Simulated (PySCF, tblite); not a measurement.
**C₂H₄B₂BrF₃: geometry, infrared bands and NMR shifts**

What infrared bands and NMR shifts should C₂H₄B₂BrF₃ (`FB(F)CCB(F)Br`) show?

Computed with tblite 0.8.0 and PySCF 2.14.0, with density-fitted response routines of our own, on a single molecule in the gas phase. Atoms count from 0, in the outputs and in this text.

### 1 The starting structure

12 atoms, charge 0, multiplicity 1; geometry from: force field or distance geometry start.

Bonds of the start (Å): F0–B1 1.48, B1–F2 1.45, B1–C3 1.56, C3–C4 1.47, C4–B5 1.56, B5–F6 1.46, B5–Br7 2.02, C3–H8 1.13, C3–H9 1.12, C4–H10 1.13, C4–H11 1.11.

### 2 Geometry optimisation with GFN2-xTB

What the job is given:

```
{"job": {"kind": "relax", "xc": "GFN2-xTB", "basis": "xTB"}, "charge": 0, "multiplicity": 1}
F      2.561800    -1.039200     1.327300
B      1.310200    -0.303600     1.026100
F      1.366300     1.084100     1.439200
C      0.527200    -0.804700    -0.231300
C     -0.443500     0.141000    -0.811800
B     -1.609300     0.629500     0.101400
F     -2.964800     0.565200    -0.437200
Br    -1.381700     1.985200     1.580700
H      0.118300    -1.834600    -0.022500
H      1.305400    -0.993500    -1.011800
H     -0.917900    -0.390600    -1.695100
H      0.129100     0.960400    -1.291000
```

Started as:

```bash
$ OMP_NUM_THREADS=1 python probes_run.py task.json out
```

This one command runs all jobs of the session in turn.

Output:

```text
step      E/eV     max force
  0    -739.69923    4.508
  1    -740.72112    2.335
  2    -740.99186    2.947
  3    -741.14876    0.975
  4    -741.21346    0.502
  5    -741.25334    0.446
  6    -741.26291    0.272
  7    -741.27596    0.273
  8    -741.28341    0.308
  9    -741.29367    0.328
 10    -741.30005    0.212
 11    -741.30629    0.226
 12    -741.31153    0.208
 13    -741.31649    0.233
 14    -741.32009    0.147
 15    -741.32262    0.134
 16    -741.32534    0.145
 17    -741.32864    0.185
 18    -741.33160    0.140
 19    -741.33394    0.127
 20    -741.33623    0.129
 21    -741.33919    0.229
 22    -741.34340    0.277
 23    -741.34886    0.224
 24    -741.35494    0.233
 25    -741.36067    0.176
 26    -741.36491    0.178
 27    -741.36769    0.147
 28    -741.37000    0.122
 29    -741.37225    0.135
 30    -741.37433    0.136
 31    -741.37623    0.117
 32    -741.37821    0.194
 33    -741.38077    0.172
 34    -741.38432    0.153
 35    -741.38736    0.146
 36    -741.38910    0.151
 37    -741.39070    0.118
 38    -741.39257    0.106
 39    -741.39476    0.137
 40    -741.39611    0.099
 41    -741.39763    0.095
 42    -741.39920    0.137
 43    -741.40079    0.133
 44    -741.40157    0.066
 45    -741.40187    0.039
 46    -741.40208    0.057
 47    -741.40241    0.070
 48    -741.40281    0.060
 49    -741.40319    0.040
 50    -741.40346    0.046
 51    -741.40373    0.057
 52    -741.40408    0.072
 53    -741.40458    0.073
 54    -741.40514    0.070
 55    -741.40560    0.091
 56    -741.40595    0.056
 57    -741.40636    0.055
 58    -741.40682    0.069
 59    -741.40736    0.098
 60    -741.40799    0.102
 61    -741.40877    0.092
 62    -741.40973    0.111
 63    -741.41095    0.109
 64    -741.41227    0.147
 65    -741.41330    0.221
 66    -741.41362    0.266
 67    -741.41557    0.109
 68    -741.41650    0.061
 69    -741.41767    0.096
 70    -741.41804    0.121
 71    -741.41845    0.085
 72    -741.41933    0.084
 73    -741.41952    0.072
 74    -741.41976    0.051
 75    -741.42034    0.089
 76    -741.42103    0.089
 77    -741.42298    0.141
 78    -741.42484    0.141
 79    -741.42602    0.144
 80    -741.42244    0.363
 81    -741.42700    0.058
 82    -741.42726    0.051
 83    -741.42813    0.044
 84    -741.42843    0.039
 85    -741.42877    0.044
 86    -741.42887    0.051
 87    -741.42909    0.051
 88    -741.42922    0.038
 89    -741.42938    0.032
 90    -741.42957    0.039
 91    -741.42992    0.091
 92    -741.43049    0.150
 93    -741.43132    0.189
 94    -741.43233    0.162
 95    -741.43327    0.095
 96    -741.43387    0.071
 97    -741.43457    0.073
 98    -741.43537    0.087
 99    -741.43619    0.090
100    -741.43709    0.109
101    -741.43831    0.111
102    -741.44041    0.119
103    -741.44270    0.318
104    -741.43208    0.869
105    -741.44884    0.205
106    -741.45180    0.151
107    -741.46332    0.478
108    -741.47041    0.243
109    -741.47597    0.392
110    -741.48198    0.220
111    -741.48585    0.129
112    -741.48801    0.344
113    -741.48819    0.327
114    -741.49335    0.151
115    -741.49645    0.214
116    -741.49987    0.223
117    -741.50238    0.107
118    -741.50306    0.076
119    -741.50407    0.085
120    -741.50545    0.140
121    -741.50609    0.132
122    -741.50758    0.222
123    -741.50872    0.229
124    -741.51035    0.184
125    -741.51282    0.209
126    -741.51483    0.139
127    -741.51715    0.312
128    -741.52108    0.085
129    -741.51952    0.426
130    -741.52276    0.179
131    -741.52292    0.163
132    -741.52451    0.052
133    -741.52506    0.102
134    -741.52546    0.083
135    -741.52585    0.053
136    -741.52604    0.059
137    -741.52621    0.028
138    -741.52638    0.064
139    -741.52660    0.061
140    -741.52680    0.042
141    -741.52705    0.047
142    -741.52736    0.058
143    -741.52767    0.065
144    -741.52785    0.047
145    -741.52798    0.037
146    -741.52808    0.022
147    -741.52813    0.026
148    -741.52819    0.020
149    -741.52823    0.020
150    -741.52826    0.020
151    -741.52832    0.019
152    -741.52838    0.014
153    -741.52844    0.018
154    -741.52850    0.021
155    -741.52855    0.027
156    -741.52861    0.029
157    -741.52869    0.030
158    -741.52879    0.026
159    -741.52888    0.024
160    -741.52893    0.017
161    -741.52896    0.015
162    -741.52898    0.008
```

Relaxation path: (not every step is listed)

| step | energy from step 0 (eV) | largest force (eV/Å) |
| --- | --- | --- |
| 0 | 0.0000 | 4.5085 |
| 1 | -1.0219 | 2.3353 |
| 2 | -1.2926 | 2.9470 |
| 3 | -1.4495 | 0.9751 |
| 4 | -1.5142 | 0.5024 |
| 5 | -1.5541 | 0.4460 |
| 6 | -1.5637 | 0.2723 |
| 7 | -1.5767 | 0.2731 |
| 8 | -1.5842 | 0.3082 |
| 22 | -1.6442 | 0.2768 |
| 36 | -1.6899 | 0.1507 |
| 50 | -1.7042 | 0.0464 |
| 64 | -1.7130 | 0.1472 |
| 78 | -1.7256 | 0.1407 |
| 92 | -1.7313 | 0.1503 |
| 106 | -1.7526 | 0.1511 |
| 120 | -1.8062 | 0.1396 |
| 134 | -1.8262 | 0.0828 |
| 148 | -1.8290 | 0.0195 |
| 157 | -1.8295 | 0.0301 |
| 158 | -1.8296 | 0.0257 |
| 159 | -1.8297 | 0.0235 |
| 160 | -1.8297 | 0.0166 |
| 161 | -1.8297 | 0.0151 |
| 162 | -1.8298 | 0.0075 |

Distances of close pairs at the start and the end, largest changes first:

| bond | before (Å) | after (Å) | change (Å) |
| --- | --- | --- | --- |
| F0–B1 | 1.483 | 1.314 | -0.169 |
| B5–F6 | 1.460 | 1.314 | -0.146 |
| B5–Br7 | 2.019 | 1.875 | -0.145 |
| B1–F2 | 1.449 | 1.319 | -0.130 |
| C3–C4 | 1.474 | 1.542 | +0.068 |
| C4–H10 | 1.135 | 1.097 | -0.038 |
| C3–H8 | 1.128 | 1.094 | -0.033 |
| C3–H9 | 1.118 | 1.093 | -0.025 |

The next job starts from the end point, and lists it.

### 3 Harmonic vibrations with GFN2-xTB

What the job is given:

```
{"job": {"kind": "ir", "xc": "GFN2-xTB", "basis": "xTB"}, "charge": 0, "multiplicity": 1}
F      2.470402    -0.559290     1.496930
B      1.479172    -0.016325     0.826702
F      1.320946     1.274644     1.045853
C      0.560833    -0.830206    -0.169454
C     -0.469638     0.045745    -0.911019
B     -1.496928     0.805273     0.022680
F     -2.068536     1.918264    -0.379111
Br    -2.042058     0.155849     1.694596
H      0.041780    -1.616433     0.387627
H      1.183906    -1.356711    -0.896816
H     -1.035320    -0.589569    -1.603142
H      0.056638     0.768074    -1.540872
```

Output:

```text
mode    cm-1     km/mol
  1      20.3      1.20
  2      41.8      0.03
  3      53.1      0.52
  4     148.4      3.69
  5     171.4      4.21
  6     278.0     11.16
  7     310.4      9.20
  8     362.3     52.03
  9     389.4     12.53
 10     435.1      1.11
 11     500.4      9.96
 12     525.3      8.58
 13     717.5     44.59
 14     789.7    116.54
 15     831.8    103.14
 16     963.0     78.77
 17    1055.4      6.22
 18    1087.9     86.47
 19    1137.2      6.16
 20    1232.0    238.01
 21    1241.3    109.37
 22    1275.5    391.57
 23    1316.9    153.30
 24    1326.8    232.59
 25    1452.4     11.21
 26    1457.5     35.57
 27    2924.3     14.53
 28    2950.9     21.46
 29    2979.4     16.44
 30    2980.0      3.90
```

Which atoms move in the most intense modes:

| cm⁻¹ | km/mol | atoms |
| --- | --- | --- |
| 790 | 116.5 | C3 26 %, H9 17 %, H10 11 % |
| 832 | 103.1 | C3 17 %, H8 15 %, C4 13 %, H10 11 % |
| 1088 | 86.5 | H11 36 %, H8 14 %, B5 14 %, H9 12 % |
| 1232 | 238.0 | B1 27 %, B5 26 %, H9 12 %, F6 12 % |
| 1241 | 109.4 | B5 22 %, H8 20 %, B1 19 %, H11 14 % |
| 1276 | 391.6 | B1 63 %, F2 17 % |
| 1317 | 153.3 | H11 30 %, C4 26 %, B5 21 % |
| 1327 | 232.6 | B1 33 %, C3 24 %, H8 14 %, H9 14 % |

### 4 Nuclear shieldings: PBE0/pcSseg-1

The job, as its differences from that of step 3:

```diff
@@ -1,2 +1,2 @@
-{"job": {"kind": "ir", "xc": "GFN2-xTB", "basis": "xTB"}, "charge": 0, "multiplicity": 1}
+{"job": {"kind": "nmr", "xc": "PBE0", "basis": "pcSseg-1"}, "charge": 0, "multiplicity": 1}
 F      2.470402    -0.559290     1.496930
```

Method: GIAO PBE0/pcSseg-1 NMR shielding, non-relativistic, gas phase.

Output:

```text
coarse grid: 53840 points
cycle   1  E = -3001.0841267415  dE = -2.779e-01  |g| = 1.014e+00  |ddm| = 3.163e+00
cycle   2  E = -3001.0097198087  dE =  7.441e-02  |g| = 1.131e+00  |ddm| = 9.765e-01
cycle   3  E = -3001.1833141602  dE = -1.736e-01  |g| = 2.032e-01  |ddm| = 6.598e-01
cycle   4  E = -3001.1885410392  dE = -5.227e-03  |g| = 5.708e-02  |ddm| = 1.295e-01
cycle   5  E = -3001.1891024392  dE = -5.614e-04  |g| = 1.212e-02  |ddm| = 4.208e-02
cycle   6  E = -3001.1891249275  dE = -2.249e-05  |g| = 2.633e-03  |ddm| = 7.644e-03
cycle   7  E = -3001.1891259255  dE = -9.980e-07  |g| = 8.991e-04  |ddm| = 2.175e-03
final grid: 114208 points
cycle   8  E = -3001.1890911351  dE =  6.114e-08  |g| = 1.162e-03  |ddm| = 1.617e-03
cycle   9  E = -3001.1890909486  dE =  1.865e-07  |g| = 1.575e-03  |ddm| = 1.648e-03
cycle  10  E = -3001.1890913938  dE = -4.452e-07  |g| = 9.058e-05  |ddm| = 9.046e-04
cycle  11  E = -3001.1890913953  dE = -1.560e-09  |g| = 9.286e-06  |ddm| = 6.268e-05
cycle  12  E = -3001.1890913953  dE = -1.728e-11  |g| = 3.466e-06  |ddm| = 8.637e-06
converged SCF energy = -3001.1890913953

GIAO shielding tensors (ppm)
atom      isotropic    diamagn.    paramagn.     s11        s22        s33       span
  0 F      238.317     466.057    -227.740     56.813    289.539    368.600    311.787
  1 B       71.213     193.010    -121.797     43.357     80.022     90.259     46.901
  2 F      237.164     470.581    -233.417     53.446    279.876    378.171    324.725
  3 C      175.043     253.695     -78.652    161.473    177.833    185.825     24.352
  4 C      168.011     253.447     -85.436    155.797    168.239    179.995     24.198
  5 B       47.286     190.136    -142.849      1.238     68.377     72.244     71.006
  6 F      164.192     464.001    -299.809     -2.634    103.256    391.955    394.589
  7 Br    2323.192    3125.511    -802.320   1711.759   2571.769   2686.047    974.288
  8 H       30.096      31.358      -1.262     25.704     30.203     34.383      8.680
  9 H       30.387      30.259       0.128     24.841     28.513     37.806     12.965
 10 H       30.446      29.937       0.509     25.833     28.207     37.297     11.465
 11 H       30.298      31.430      -1.131     25.731     28.886     36.278     10.547
```

It took 50 s on 1 thread of Arm Neoverse N1, shared host; peak memory 0.76 GiB.

Shifts follow as δ = σ(reference) − σ, with reference shieldings (ppm) from runs at the same level and on the same kind of geometry: ¹H TMS 31.72, ¹³C TMS 186.9, ¹⁹F CFCl3 170.9, ¹¹B BF3·OEt2 100.1, ⁷⁹Br HBr 2622. The references are single molecules in the gas phase, so shifts against H2O, NH3, PH3, H3PO4 or CFCl3 are not on the usual liquid scales and can be off by tens of ppm. Atoms listed in one row are averaged.

| atoms | environment | σ (ppm) | δ (ppm) | δ scaled to CDCl3 |
| --- | --- | --- | --- | --- |
| C4 | sp3 CH2 bonded to B | 168.0 | 18.9 | 16.5 |
| C3 | sp3 CH2 bonded to B | 175.0 | 11.9 | 9.7 |
| H8, H9 | hydrogen on an sp3 CH2 bonded to B | 30.24 | 1.48 | 1.50 |
| H10, H11 | hydrogen on an sp3 CH2 bonded to B | 30.37 | 1.35 | 1.37 |
| F6 | fluorine bonded to B | 164.2 | 6.8 | – |
| F0, F2 | fluorine bonded to B | 237.7 | -66.8 | – |
| B5 | boron bonded to C, Br, F | 47.3 | 52.8 | – |
| B1 | boron bonded to C, 2 F | 71.2 | 28.9 | – |
| Br7 | bromine bonded to B | 2323 | 299 | – |

The scaled column applies a straight-line fit of computed shieldings to shifts measured in CDCl3, with any fitted terms for Cl, Br or S neighbours, and one for carbons that bear F (root-mean-square error 0.16 ppm for H, 1.9 ppm for C).

Charges from the same density, by scheme (e):

| atoms | Mulliken | IAO | Hirshfeld | ESP fit |
| --- | --- | --- | --- | --- |
| F0, F2 | -0.28 | -0.31 | -0.14 | -0.28 |
| B1 | 0.75 | 0.73 | 0.31 | 0.68 |
| C3 | -0.49 | -0.45 | -0.15 | -0.29 |
| C4 | -0.45 | -0.42 | -0.15 | -0.07 |
| B5 | 0.61 | 0.40 | 0.23 | 0.28 |
| F6 | -0.25 | -0.29 | -0.12 | -0.20 |
| Br7 | -0.22 | -0.02 | -0.03 | -0.09 |

Mayer bond orders: F0–B1 1.14, B1–F2 1.10, B1–C3 0.99, C3–C4 1.02, C4–B5 1.00, B5–F6 1.17, B5–Br7 1.09.

### 5 Outcome

| quantity | value |
| --- | --- |
| strongest single infrared mode (GFN2-xTB) | 1276 cm⁻¹, 392 km/mol |
| zero-point energy (GFN2-xTB) | 44.3 kcal/mol |
| ¹³C shifts against TMS (PBE0/pcSseg-1) | 18.9, 11.9 ppm |
| ¹H shifts against TMS (PBE0/pcSseg-1, means over atoms taken as alike) | 1.48, 1.35 ppm |
| ¹⁹F shifts against CFCl3 (PBE0/pcSseg-1, means over atoms taken as alike) | 6.8, -66.8 ppm |
| ¹¹B shifts against BF3·OEt2 (PBE0/pcSseg-1) | 52.8, 28.9 ppm |
| ⁷⁹Br shifts against HBr (PBE0/pcSseg-1) | 299 ppm |

**Reading.** The optimisation took 162 steps and gained 1.830 eV; among the close pairs (by a distance rule), F0–B1 changed most, from 1.483 to 1.314 Å. No mode is imaginary among the 30: a minimum at this level. The strongest single mode, at 1276 cm⁻¹, moves mainly B1. Unscaled tight-binding wavenumbers are off by several per cent, some by more. Its intensities can rank the bands wrongly. At PBE0/pcSseg-1: The largest span, 974 ppm, is at Br7, where the paramagnetic term is -802 ppm. Spin-orbit coupling is left out, which matters for shieldings and couplings at and beside the heavy atoms.
